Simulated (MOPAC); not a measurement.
# SnH2ClO2 (SMILES [OH][Sn]([OH])[Cl]): PM6

We compute a single-point energy of SnH2ClO2. 

Program for the calculation: MOPAC 23.2.5.

5 further runs of the same task are left out: 5 set aside as unsound or not needed.

## Step 1: Starting point

SnH2ClO2: 6 atoms, total charge 0, spin state doublet. As SMILES, `[OH][Sn]([OH])[Cl]`. Geometry: optimised at PM6. This is one conformer, not always the lowest.

Bond lengths: O1–Sn2 1.930 Å, Sn2–O3 1.925 Å, Sn2–Cl4 2.358 Å, O1–H5 0.925 Å, O3–H6 0.936 Å. Angles: O1–Sn2–O3 107.0°, O1–Sn2–Cl4 111.7°, O3–Sn2–Cl4 116.0°, Sn2–O1–H5 128.7°, Sn2–O3–H6 125.3°.

## Step 2: The energy at PM6

The input, mol.mop:

```
pm6 doublet open(1,1) rhf 1scf aux(precision=6) threads=1
job ClH2O2Sn

O -0.413095 1 1.416301 1 -0.275770 1
Sn 0.324670 1 -0.342402 1 -0.574189 1
O 1.355306 1 -0.792128 1 0.988803 1
Cl -1.341000 1 -1.892114 1 -1.193466 1
H -1.191936 1 1.782404 1 -0.615434 1
H 1.620744 1 -0.188818 1 1.653598 1
```

Started as:

```bash
$ mopac mol.mop
```

mol.out:

```text
MOPAC v23.2.5
PM6 CALCULATION RESULTS
[...]
           Empirical Formula: H2 O2 Sn Cl  =     6 atoms
      MOLECULAR POINT GROUP   :   C1
[...]
     SCF FIELD WAS ACHIEVED
[...]
          FINAL HEAT OF FORMATION =       -101.46466 KCAL/MOL =    -424.52813 KJ/MOL
          COSMO AREA              =        120.92 SQUARE ANGSTROMS
          COSMO VOLUME            =        109.85 CUBIC ANGSTROMS
          IONIZATION POTENTIAL    =          8.640981 EV          STATE:   1 DOUBLET A
          HOMO (SOMO) LUMO (EV)   =      -11.368 ( -5.494)  0.356
          NO. OF FILLED LEVELS    =         12
          AND NO. OF OPEN LEVELS  =          1
          MOLECULAR WEIGHT        =        188.1576         POINT GROUP:  C1
[...]
                             CARTESIAN COORDINATES
   1    O       -0.413095000     1.416301000    -0.275770000
   2   Sn        0.324670000    -0.342402000    -0.574189000
   3    O        1.355306000    -0.792128000     0.988803000
   4   Cl       -1.341000000    -1.892114000    -1.193466000
   5    H       -1.191936000     1.782404000    -0.615434000
   6    H        1.620744000    -0.188818000     1.653598000
           Empirical Formula: H2 O2 Sn Cl  =     6 atoms
      MOLECULAR POINT GROUP   :   C1
[...]
              NET ATOMIC CHARGES AND DIPOLE CONTRIBUTIONS
  ATOM NO.   TYPE          CHARGE      No. of ELECS.   s-Pop       p-Pop       d-Pop
    1          O          -0.831072        6.8311     1.74043     5.09064
    2         Sn           1.388790        2.6112     1.35955     1.25166
    3          O          -0.793698        6.7937     1.75496     5.03874
    4         Cl          -0.451791        7.4518     1.99734     5.45276     0.00169
    5          H           0.345858        0.6541     0.65414
    6          H           0.341912        0.6581     0.65809
 DIPOLE           X         Y         Z       TOTAL
 POINT-CHG.     2.240     1.839    -2.216     3.648
 HYBRID        -0.785     0.509     1.222     1.539
 SUM            1.455     2.348    -0.994     2.935
[...]
 * JOB ENDED NORMALLY *
[...]
```

It took 0.02 s on 1 thread of Arm Neoverse V2, shared host.

## Step 3: Summary of results

At PM6:

| quantity | value |
| --- | --- |
| dipole moment | 2.94 D |
| heat of formation | -101.5 kcal/mol |
